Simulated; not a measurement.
# MoS: a trial structure relaxed, part 3 of 3

Where does MoS go from the start given, hexagonal BN type (P6_3/mmc, No. 194)?

DFT PBE, scalar-relativistic, plane waves, PAW. The steps go on from the part before.

### Step 4. Coarse relaxation

Contents of input.yaml:

```yaml
crystal:
  lattice:
    - [4.0021335784, 0.0, 0.0]
    - [-2.0010667892, 3.4659493483, 0.0]
    - [0.0, 0.0, 5.1359121543]
  atoms:
    - { symbol: Mo, position: [0.3333333333, 0.6666666667, 0.25] }
    - { symbol: Mo, position: [0.6666666667, 0.3333333333, 0.75] }
    - { symbol: S, position: [0.3333333333, 0.6666666667, 0.75] }
    - { symbol: S, position: [0.6666666667, 0.3333333333, 0.25] }
basis:
  ecutwfc: 420
kpoints:
  mp_grid: { grid: [6, 6, 4] }
hamiltonian:
  xc: pbe
scf:
  occupations: { method: gaussian, width: 0.1 }
  lower_state_search: "off"
output:
  forces: true
  stress: true
  eigenvalues: true
relax:
  adjacent_minimum: "off"
  f_tol: 0.04
  max_steps: 70
  cell: { stress_tol: 0.4 }
```

On the command line:

```console
$ dft run input.yaml --threads 1 --pin off --max-ram 2560MiB --backend cpu --events-out ev --progress --plain --runs-dir out
```

Output:

```text
Warning: RAYON_NUM_THREADS=1 ignored (pool sized by the plan → 1); use --threads N
Engine: dft, aarch64-unknown-linux-gnu
Pseudopotentials: kind: paw
Pseudopotential: Mo, paw, valence charge 14, recommended cutoff 420 eV (normal), Mo.paw
Pseudopotential: S, paw, valence charge 6, recommended cutoff 420 eV (normal), S.paw
Functional definition: PBE
  parameter kappa = 0.804
  parameter beta = 0.06672455060314922
  exchange = pbe_x(kappa = kappa, mu = beta*pi^2/3)
  correlation = pbe_c(beta = beta)
Crystal: 4 atoms, lattice volume = 71.241 Å³
Basis set: ecut = 420 eV, 1409 PW (Γ), exchange–correlation on 54×54×72 points (8 copies of the dense FFT grid, shifted against one another)
Bands: 24, of which v1, the nominal top of the filled ones, is band 20 counted from 1 (19 counted from 0)
Symmetry: 24 space group operations
Space group: P63/mmc (ITA 194), of the structure as read, at distance tolerance 4.1e-5 Å
k-points: 21 of 144
Non-local potential: Mo, projectors of the file, l = 0: 3, l = 1: 2, l = 2: 2, l = 3: 1
Non-local potential: S, projectors of the file, l = 0: 2, l = 1: 2, l = 2: 2
PAW form: soft (Blöchl's): semilocal exchange-correlation on the pseudo side does not see the compensation charge
PAW one-centre angular grid: Mo, 590 points (default); XC on 64 Gauss nodes
PAW one-centre angular grid: S, 110 points (default); XC on 64 Gauss nodes
Initial density: superposition of atomic densities (neutral atoms: chi_scale 0, normalization atom), corrected by the library's trained network
Initial wavefunctions: pseudopotential atomic-orbital guess
Functional: x = pbe(κ = 0.804, μ = 0.2195149727645171), c = pbe(β = 0.06672455060314922)
SCF iter   1: F=—  HF=-11715.610469 eV  |F-HF|=—  |Δ(HF+E_count)|=         —  Δρ=4.29e-3  dr2=1.30e-2  ethr=1.77e-3  ⟨swp⟩=5.4  Hψ=2134  notcnv=0
preconditioner: auto → Kerker (q_TF=auto, 2.478 Å⁻¹)  [metal: Δε(μ)=0.034 eV  Ē_g=6.887 eV  σ=0.100 eV  W_gap=0.19  n_scr=22 (ndim 8)  ℏωp=21.6 eV  f_vac=0.005  D(μ)=5.35/eV (n_scr^D=60)]
SCF iter   2: F=—  HF=-11715.609348 eV  |F-HF|=—  |Δ(HF+E_count)|=   1.12e-3  Δρ=2.23e-3  dr2=2.98e-3  ethr=3.26e-5  ⟨swp⟩=2.1  Hψ=866  notcnv=0
SCF iter   3: F=—  HF=-11715.610195 eV  |F-HF|=—  |Δ(HF+E_count)|=   8.47e-4  Δρ=4.13e-4  dr2=1.00e-4  ethr=7.45e-6  ⟨swp⟩=2.0  Hψ=690  notcnv=0
SCF iter   4: F=—  HF=-11715.610266 eV  |F-HF|=—  |Δ(HF+E_count)|=   7.10e-5  Δρ=1.05e-4  dr2=1.07e-5  ethr=2.50e-7  ⟨swp⟩=2.1  Hψ=773  notcnv=0
SCF iter   5: F=—  HF=-11715.610391 eV  |F-HF|=—  |Δ(HF+E_count)|=   1.25e-4  Δρ=4.04e-5  dr2=1.59e-6  ethr=2.68e-8  ⟨swp⟩=2.0  Hψ=709  notcnv=0
SCF iter   6: F=-11715.610392 eV  HF=-11715.610392 eV  |F-HF|=2.01e-8  |Δ(HF+E_count)|=   1.46e-6  Δρ=9.24e-6  dr2=8.73e-8  ethr=2.50e-10  ⟨swp⟩=3.6  Hψ=2172  notcnv=0
SCF 1 converged in 6 iterations: F = -11715.610392 eV  dr2 = 8.73e-8
relax step   1: F+E_penalty+E_count = -11715.61039238 eV  Δ(F+E_penalty+E_count) = +0.000e0 eV  max|allowed force component| = 2.223e-16 eV/Å  Δτ_max = 0.0000 Å  P = -0.043 GPa  Ω = 71.241 Å³  (6 SCF iters, dr2 threshold 1.00e-7 eV, accepted)
Crystal: 4 atoms, lattice volume = 70.415 Å³
Basis set: ecut = 420 eV, 1385 PW (Γ), exchange–correlation on 54×54×72 points (8 copies of the dense FFT grid, shifted against one another)
Initial density: handed on by an earlier stage of this run
Initial wavefunctions: those handed on with the density
iter 1 solved again at ethr=2.81e-5 eV; its pass at ethr=3.10e-3 eV (dr2=1.13e-2 eV) is discarded
SCF iter   1: F=—  HF=-11715.698700 eV  |F-HF|=—  |Δ(HF+E_count)|=         —  Δρ=4.75e-3  dr2=1.17e-2  ethr=2.81e-5  ⟨swp⟩=2.0  Hψ=3021  notcnv=0
preconditioner: auto → Kerker (q_TF=auto, 2.483 Å⁻¹)  [metal: Δε(μ)=0.039 eV  Ē_g=6.915 eV  σ=0.100 eV  W_gap=0.22  n_scr=20 (ndim 8)  ℏωp=21.7 eV  f_vac=0.001  D(μ)=3.90/eV (n_scr^D=40)]
SCF iter   2: F=—  HF=-11715.696057 eV  |F-HF|=—  |Δ(HF+E_count)|=   2.64e-3  Δρ=2.67e-3  dr2=3.66e-3  ethr=2.81e-5  ⟨swp⟩=1.0  Hψ=504  notcnv=0
SCF iter   3: F=—  HF=-11715.694822 eV  |F-HF|=—  |Δ(HF+E_count)|=   1.24e-3  Δρ=2.36e-4  dr2=3.80e-5  ethr=9.15e-6  ⟨swp⟩=2.0  Hψ=696  notcnv=0
SCF iter   4: F=—  HF=-11715.694943 eV  |F-HF|=—  |Δ(HF+E_count)|=   1.21e-4  Δρ=8.81e-5  dr2=5.71e-6  ethr=9.51e-8  ⟨swp⟩=2.1  Hψ=763  notcnv=0
SCF iter   5: F=—  HF=-11715.694943 eV  |F-HF|=—  |Δ(HF+E_count)|=   2.32e-7  Δρ=2.11e-5  dr2=5.78e-7  ethr=1.43e-8  ⟨swp⟩=2.2  Hψ=725  notcnv=0
SCF iter   6: F=-11715.694943 eV  HF=-11715.694943 eV  |F-HF|=2.19e-8  |Δ(HF+E_count)|=   1.13e-7  Δρ=8.42e-6  dr2=6.78e-8  ethr=1.00e-9  ⟨swp⟩=4.7  Hψ=1901  notcnv=0
SCF 2 converged in 6 iterations: F = -11715.694943 eV  dr2 = 6.78e-8
relax step   2: F+E_penalty+E_count = -11715.69494321 eV  Δ(F+E_penalty+E_count) = -8.455e-2 eV  max|allowed force component| = 5.060e-17 eV/Å  Δτ_max = 0.0000 Å  P = +0.883 GPa  Ω = 70.415 Å³  energy of the carried Pulay correction = +1.381e-4 eV  (6 SCF iters, dr2 threshold 4.00e-7 eV, accepted)
Crystal: 4 atoms, lattice volume = 71.097 Å³
iter 1 solved again at ethr=7.29e-6 eV; its pass at ethr=3.10e-3 eV (dr2=2.92e-3 eV) is discarded
SCF iter   1: F=—  HF=-11715.703601 eV  |F-HF|=—  |Δ(HF+E_count)|=         —  Δρ=2.57e-3  dr2=2.92e-3  ethr=7.29e-6  ⟨swp⟩=2.0  Hψ=3064  notcnv=0
preconditioner: auto → Kerker (q_TF=auto, 2.479 Å⁻¹)  [metal: Δε(μ)=0.026 eV  Ē_g=6.837 eV  σ=0.100 eV  W_gap=0.14  n_scr=20 (ndim 8)  ℏωp=21.6 eV  f_vac=0.002  D(μ)=3.81/eV (n_scr^D=40)]
SCF iter   2: F=—  HF=-11715.702941 eV  |F-HF|=—  |Δ(HF+E_count)|=   6.60e-4  Δρ=1.43e-3  dr2=9.20e-4  ethr=7.29e-6  ⟨swp⟩=1.0  Hψ=504  notcnv=0
SCF iter   3: F=—  HF=-11715.702646 eV  |F-HF|=—  |Δ(HF+E_count)|=   2.95e-4  Δρ=1.27e-4  dr2=1.10e-5  ethr=2.30e-6  ⟨swp⟩=2.2  Hψ=674  notcnv=0
SCF iter   4: F=—  HF=-11715.702784 eV  |F-HF|=—  |Δ(HF+E_count)|=   1.38e-4  Δρ=4.76e-5  dr2=1.88e-6  ethr=2.74e-8  ⟨swp⟩=2.1  Hψ=742  notcnv=0
iter 5 did not close the SCF: its close was put off for the readings that it lacked (scf_convergence_deferred on its scf_iter line)
SCF iter   5: F=-11715.702785 eV  HF=-11715.702785 eV  |F-HF|=5.66e-8  |Δ(HF+E_count)|=   4.11e-7  Δρ=1.39e-5  dr2=2.62e-7  ethr=4.69e-9  ⟨swp⟩=2.3  Hψ=715  notcnv=0
SCF iter   6: F=-11715.702785 eV  HF=-11715.702785 eV  |F-HF|=9.89e-9  |Δ(HF+E_count)|=   7.73e-8  Δρ=5.49e-6  dr2=3.39e-8  ethr=6.56e-10  ⟨swp⟩=2.6  Hψ=1769  notcnv=0
SCF 3 converged in 6 iterations: F = -11715.702785 eV  dr2 = 3.39e-8
relax step   3: F+E_penalty+E_count = -11715.70278484 eV  Δ(F+E_penalty+E_count) = -7.842e-3 eV  max|allowed force component| = 7.315e-17 eV/Å  Δτ_max = 0.0000 Å  P = -0.618 GPa  Ω = 71.097 Å³  energy of the carried Pulay correction = +3.693e-5 eV  (6 SCF iters, dr2 threshold 4.00e-7 eV, accepted)
Crystal: 4 atoms, lattice volume = 70.770 Å³
iter 1 solved again at ethr=8.35e-7 eV; its pass at ethr=3.10e-3 eV (dr2=3.34e-4 eV) is discarded
SCF iter   1: F=—  HF=-11715.705162 eV  |F-HF|=—  |Δ(HF+E_count)|=         —  Δρ=7.94e-4  dr2=3.22e-4  ethr=8.35e-7  ⟨swp⟩=3.0  Hψ=2946  notcnv=0
preconditioner: auto → Kerker (q_TF=auto, 2.481 Å⁻¹)  [metal: Δε(μ)=0.030 eV  Ē_g=6.869 eV  σ=0.100 eV  W_gap=0.17  n_scr=20 (ndim 8)  ℏωp=21.6 eV  f_vac=0.002  D(μ)=3.82/eV (n_scr^D=40)]
SCF iter   2: F=—  HF=-11715.705222 eV  |F-HF|=—  |Δ(HF+E_count)|=   6.04e-5  Δρ=4.37e-4  dr2=9.35e-5  ethr=8.06e-7  ⟨swp⟩=1.1  Hψ=506  notcnv=0
SCF iter   3: F=—  HF=-11715.705193 eV  |F-HF|=—  |Δ(HF+E_count)|=   2.92e-5  Δρ=5.17e-5  dr2=2.23e-6  ethr=2.34e-7  ⟨swp⟩=2.1  Hψ=656  notcnv=0
iter 4 did not close the SCF: its close was put off for the readings that it lacked (scf_convergence_deferred on its scf_iter line)
SCF iter   4: F=-11715.705193 eV  HF=-11715.705193 eV  |F-HF|=4.70e-9  |Δ(HF+E_count)|=   1.92e-7  Δρ=1.84e-5  dr2=3.75e-7  ethr=5.58e-9  ⟨swp⟩=2.0  Hψ=716  notcnv=0
iter 5 did not close the SCF: its close was put off for the readings that it lacked (scf_convergence_deferred on its scf_iter line)
SCF iter   5: F=-11715.705193 eV  HF=-11715.705193 eV  |F-HF|=1.06e-8  |Δ(HF+E_count)|=   4.44e-8  Δρ=5.99e-6  dr2=4.21e-8  ethr=9.36e-10  ⟨swp⟩=2.2  Hψ=702  notcnv=0
SCF iter   6: F=-11715.705193 eV  HF=-11715.705193 eV  |F-HF|=1.78e-9  |Δ(HF+E_count)|=   1.42e-8  Δρ=2.08e-6  dr2=4.04e-9  ethr=1.05e-10  ⟨swp⟩=2.0  Hψ=1589  notcnv=0
SCF 4 converged in 6 iterations: F = -11715.705193 eV  dr2 = 4.04e-9
relax step   4: F+E_penalty+E_count = -11715.70519296 eV  Δ(F+E_penalty+E_count) = -2.408e-3 eV  max|allowed force component| = 2.914e-16 eV/Å  Δτ_max = 0.0000 Å  P = +0.044 GPa  Ω = 70.770 Å³  energy of the carried Pulay correction = +8.631e-5 eV  (6 SCF iters, dr2 threshold 4.00e-7 eV, accepted)
Basis set: ecut = 420 eV, 1385 PW (Γ), exchange–correlation on 60×60×72 points (8 copies of the dense FFT grid, shifted against one another)
Initial wavefunctions: pseudopotential atomic-orbital guess (no wavefunctions were taken with the density)
iter 1 solved again at ethr=1.02e-7 eV; its pass at ethr=3.10e-3 eV (dr2=4.07e-5 eV) is discarded
SCF iter   1: F=—  HF=-11715.705009 eV  |F-HF|=—  |Δ(HF+E_count)|=         —  Δρ=9.91e-5  dr2=4.12e-7  ethr=1.02e-7  ⟨swp⟩=3.4  Hψ=3651  notcnv=0
preconditioner: auto → Kerker (q_TF=auto, 2.481 Å⁻¹)  [metal: Δε(μ)=0.030 eV  Ē_g=6.866 eV  σ=0.100 eV  W_gap=0.17  n_scr=20 (ndim 8)  ℏωp=21.6 eV  f_vac=0.001  D(μ)=3.82/eV (n_scr^D=40)]
SCF iter   2: F=—  HF=-11715.705093 eV  |F-HF|=—  |Δ(HF+E_count)|=   8.36e-5  Δρ=5.04e-5  dr2=1.01e-7  ethr=1.03e-9  ⟨swp⟩=2.1  Hψ=780  notcnv=0
iter 3 did not close the SCF: its close was put off for the readings that it lacked (scf_convergence_deferred on its scf_iter line)
SCF iter   3: F=-11715.705105 eV  HF=-11715.705105 eV  |F-HF|=2.16e-8  |Δ(HF+E_count)|=   1.22e-5  Δρ=3.00e-6  dr2=1.78e-9  ethr=2.52e-10  ⟨swp⟩=2.3  Hψ=903  notcnv=0
iter 4 did not close the SCF: its close was put off for the readings that it lacked (scf_convergence_deferred on its scf_iter line)
SCF iter   4: F=-11715.705105 eV  HF=-11715.705105 eV  |F-HF|=1.64e-10  |Δ(HF+E_count)|=   2.17e-8  Δρ=4.19e-7  dr2=1.89e-10  ethr=4.46e-12  ⟨swp⟩=2.7  Hψ=933  notcnv=0
iter 5 did not close the SCF: its close was put off for the readings that it lacked (scf_convergence_deferred on its scf_iter line)
SCF iter   5: F=-11715.705105 eV  HF=-11715.705105 eV  |F-HF|=2.00e-11  |Δ(HF+E_count)|=  1.73e-10  Δρ=1.75e-7  dr2=4.36e-11  ethr=1.00e-12  ⟨swp⟩=1.0  Hψ=505  notcnv=0
SCF iter   6: F=-11715.705105 eV  HF=-11715.705105 eV  |F-HF|=7.28e-12  |Δ(HF+E_count)|=  1.82e-11  Δρ=4.32e-8  dr2=1.03e-12  ethr=1.00e-12  ⟨swp⟩=2.0  Hψ=1302  notcnv=0
SCF 5 converged in 6 iterations: F = -11715.705105 eV  dr2 = 1.03e-12
relax step   5: F+E_penalty+E_count = -11715.70510526 eV  Δ(F+E_penalty+E_count) = +8.770e-5 eV  max|allowed force component| = 2.914e-16 eV/Å  Δτ_max = 0.0000 Å  P = +0.045 GPa  Ω = 70.770 Å³  stress off target by 8.88e-2 GPa  SCF on the basis re-selected at this cell (its energy is not comparable with the rows above)  (6 SCF iters)
basis re-selected at this cell: Δ(F+E_penalty+E_count) = +8.770e-5 eV, ΔP = +0.000 GPa vs the last step (what re-selecting the basis moved, of the pressure what is left beyond the Pulay correction that the steps carried, after the strain that the cell walked since its last selection, with what the two solves' SCF thresholds leave and, on support functions, any second-order correction that the steps lacked; it is no measure of the basis error at this ecutwfc). The dense FFT grid was sized anew with the basis: this SCF ran on 30×30×36 points, the steps before it on 27×27×36, so part of this shift can come from that change (see relax.cell in the input reference). This SCF's stress stands 8.88e-2 GPa from its target on what of the cell is left free (relax.cell.stress_tol is 4.00e-1 GPa) and its largest allowed force component is 2.91e-16 eV/Å (relax.f_tol is 4.00e-2 eV/Å): within both
SCF converged after 6 iterations
Free energy (F): -11715.705105 eV
Harris-Foulkes:  -11715.705105 eV  (|F-HF|=7.28e-12)
Internal energy: -11715.686024 eV  (E = F + TS)
E sigma→0 (E₀):  -11715.695564 eV
Entropy (-TS):   -0.019082 eV (-4.770 meV/atom)
Fermi energy:    13.890950 eV
--- Per-component energies (eV) ---
  E_band       = -261.068278
  E_kinetic    = 1106.426064
  E_local      = -2609.361137  (includes V_loc(G=0)·N_el)
  E_nonlocal   = 345.470432
  E_hartree    = 915.400361
  E_xc         = -562.033191
  E_vxc        = -634.320878  (∫ρ·V_xc dr)
  E_paw        = -7605.013576  (= ΣΔE_a)
  E_vpaw       = -300.083544  (= ΣTr[D̂ρ^β])
  E_aug_tail   = 0.000077  (compensation charges beyond the density's cutoff)
  E_ewald      = -3306.575052
  E_smearing   = -0.019082  (= −TS)
  E_closure    = 0.000000  (closes the sum)
  Σ components = -11715.705105   (vs F -11715.705105, Δ=0.00e0)
--- Forces (eV/Å), atoms counted from 1 ---
  atom   1  Mo     0.00000000    -0.00000000    -0.00000000
  atom   2  Mo    -0.00000000     0.00000000     0.00000000
  atom   3  S      0.00000000     0.00000000     0.00000000
  atom   4  S     -0.00000000    -0.00000000    -0.00000000
  max |Σ_I F_I| component: 3.35e-17 eV/Å
--- Stress (GPa, compression-positive) ---
        0.022368      -0.000000       0.000000
       -0.000000       0.022368       0.000000
        0.000000       0.000000       0.088791
  P = ⅓ Tr σ = 0.0445 GPa (0.445 kbar)
--- Band table (eV; the first three rows and the last of 21) ---
  k-point 0: bands = ["-47.5985", "-47.5742", "-21.9405", "-21.7500", "-21.7434", "-21.7434", "-21.6748", "-21.6748", "-2.0225", "-0.9313", "7.5217", "7.5217", "7.5667", "7.8017", "7.8017", "10.9594", "11.3814", "11.3814", "11.9405", "13.9180", "13.9180", "15.5495", "15.7438", "17.1496"]
  k-point 1: bands = ["-47.5949", "-47.5777", "-21.9157", "-21.7812", "-21.7333", "-21.7333", "-21.6848", "-21.6848", "-1.7482", "-0.9341", "7.0718", "7.4524", "7.4524", "7.6133", "7.6133", "8.7104", "12.0526", "12.0526", "13.7042", "13.9840", "13.9840", "16.1379", "17.0509", "17.1300"]
  k-point 2: bands = ["-47.5863", "-47.5863", "-21.8517", "-21.8517", "-21.7091", "-21.7091", "-21.7091", "-21.7091", "-1.2006", "-1.2006", "7.0939", "7.0939", "7.4202", "7.4202", "7.4202", "7.4202", "13.3542", "13.3542", "13.3542", "13.3542", "14.9778", "14.9778", "17.4446", "17.4446"]
  k-point 20: bands = ["-47.5845", "-47.5845", "-21.9013", "-21.9013", "-21.7306", "-21.7306", "-21.6929", "-21.6929", "-0.5959", "-0.5959", "6.2560", "6.2560", "8.1719", "8.1719", "8.2048", "8.2048", "11.5765", "11.5765", "13.5999", "13.5999", "14.1828", "14.1828", "14.6741", "14.6741"]
--- Relaxed structure (4 steps of the walk, 4 accepted, 1 SCFs on fresh bases) ---
  F+E_penalty+E_count = -11715.70510526 eV   max|allowed force component| = 2.914e-16 eV/Å   (the final SCF, on the basis selected at the relaxed cell)
  cell:  # Å, volume = 70.7701 Å³
    - [4.05947607013902, -4.958195783502763e-33, -1.735368524225967e-33]
    - [-2.02973803506951, 3.5156094027954103, -1.2923961443502048e-18]
    - [-2.226987210966353e-33, -1.915098115688962e-18, 4.958826883399116]
  atoms:
    - { symbol: Mo, position: [0.3333333333333333, 0.6666666666666666, 0.25] }
    - { symbol: Mo, position: [0.6666666666666666, 0.3333333333333333, 0.75] }
    - { symbol: S, position: [0.3333333333333333, 0.6666666666666666, 0.75] }
    - { symbol: S, position: [0.6666666666666666, 0.3333333333333333, 0.25] }
```

Wall time 11 s (1 thread of Arm Neoverse V1, shared host); peak memory 0.34 GiB.

The steps of the relaxation:

```
step  energy from step 1 (eV/cell)  largest force component (eV/Å)  pressure (GPa)  volume (Å³)
   1                        0.0000                          0.0000           -0.04        71.24
   2                       -0.0846                          0.0000            0.88        70.42
   3                       -0.0924                          0.0000           -0.62        71.10
   4                       -0.0948                          0.0000            0.04        70.77
   5                       -0.0947                          0.0000            0.04        70.77
```

Step 1 is the start. Step 5 repeats the geometry before it on a plane-wave basis chosen anew for that cell, so its energy need not be comparable with the rows above.

|  | before | after | change |
| --- | --- | --- | --- |
| a (Å) | 4.002 | 4.059 | +1.4 % |
| b (Å) | 4.002 | 4.059 | +1.4 % |
| c (Å) | 5.136 | 4.959 | -3.4 % |
| volume (Å³/atom) | 17.81 | 17.69 | -0.7 % |
| shortest distance (Å) | 2.311 | 2.344 | +1.4 % |
| space group (0.01 Å) | P6_3/mmc | P6_3/mmc | same |

The run keeps the 24 symmetry operations of the start, so it could not have lowered the symmetry.

### Step 5. The relaxation

Contents of input.yaml:

```yaml
crystal:
  lattice:
    - [4.0594760701, 0.0, 0.0]
    - [-2.0297380351, 3.5156094028, 0.0]
    - [0.0, 0.0, 4.9588268834]
  atoms:
    - { symbol: Mo, position: [0.3333333333, 0.6666666667, 0.25] }
    - { symbol: Mo, position: [0.6666666667, 0.3333333333, 0.75] }
    - { symbol: S, position: [0.3333333333, 0.6666666667, 0.75] }
    - { symbol: S, position: [0.6666666667, 0.3333333333, 0.25] }
basis:
  ecutwfc: 420
kpoints:
  mp_grid: { grid: [12, 12, 10] }
hamiltonian:
  xc: pbe
scf:
  occupations: { method: gaussian, width: 0.1 }
output:
  forces: true
  stress: true
  eigenvalues: true
relax:
  adjacent_minimum: "off"
  f_tol: 0.01
  max_steps: 80
  cell: { stress_tol: 0.05 }
```

On the command line:

```console
$ dft run input.yaml --threads 1 --pin off --max-ram 2560MiB --backend cpu --events-out ev --progress --plain --runs-dir out
```

Output, cut to the lines that bear on the results:

```text
Warning: RAYON_NUM_THREADS=1 ignored (pool sized by the plan → 1); use --threads N
[...]
[... 4 set-up lines as earlier in the session ...]
[...]
Crystal: 4 atoms, lattice volume = 70.770 Å³
[...]
  cell:  # Å, volume = 70.7258 Å³
    - [4.054317874537868, 2.8830809218328998e-11, 0.0]
    - [-2.027158937293902, 3.511142274352708, 0.0]
    - [0.0, 0.0, 4.9683438283336185]
  atoms:
    - { symbol: Mo, position: [0.3333333333333333, 0.6666666666666667, 0.25] }
    - { symbol: Mo, position: [0.6666666666666665, 0.3333333333333334, 0.75] }
    - { symbol: S, position: [0.3333333333333333, 0.6666666666666667, 0.75] }
    - { symbol: S, position: [0.6666666666666665, 0.3333333333333334, 0.25] }
```

Wall time 44 s (1 thread of Arm Neoverse V1, shared host); peak memory 0.44 GiB.

The steps of the relaxation:

| step | E - E(step 1) (eV/cell) | largest force component (eV/Å) | pressure (GPa) | volume (Å³) |
| --- | --- | --- | --- | --- |
| 1 | 0.0000 | 0.0000 | -0.11 | 70.77 |
| 2 | -0.0003 | 0.0000 | -0.03 | 70.73 |
| 3 | -0.0004 | 0.0000 | -0.01 | 70.73 |
| 4 | -0.0004 | 0.0000 | -0.01 | 70.73 |

Step 1 is the start. Step 4 repeats the geometry before it on a plane-wave basis chosen anew for that cell, so its energy need not be comparable with the rows above.

|  | before | after | change |
| --- | --- | --- | --- |
| a (Å) | 4.059 | 4.054 | -0.1 % |
| b (Å) | 4.059 | 4.054 | -0.1 % |
| c (Å) | 4.959 | 4.968 | +0.2 % |
| volume (Å³/atom) | 17.69 | 17.68 | -0.1 % |
| shortest distance (Å) | 2.344 | 2.341 | -0.1 % |
| space group (0.01 Å) | P6_3/mmc | P6_3/mmc | same |

Forces and stress were held to the start's 24 operations: a distortion of lower symmetry was not tested.

### Step 6. Results

This closing draws on all 3 parts. Changes of volume or cell count from the first structure of part 1.

Formation energies count from the elements, computed with the same settings in runs not shown here.

```
                          quantity                                                                       value
                              cell  a = 4.054 Å, b = 4.054 Å, c = 4.968 Å, α = 90.00°, β = 90.00°, γ = 120.00°
                       space group                                                          P6_3/mmc (No. 194)
                            volume                                                               17.68 Å³/atom
                   gap on the mesh                                                                none (metal)
formation energy from the elements                                                              +0.120 eV/atom
```

**Reading.** The space group stayed P6_3/mmc, and from the first guess the volume went from 23.91 to 17.68 Å³/atom. The formation energy of +0.12 eV/atom is positive, so the elements lie lower than this structure; another structure of the compound can lie lower.
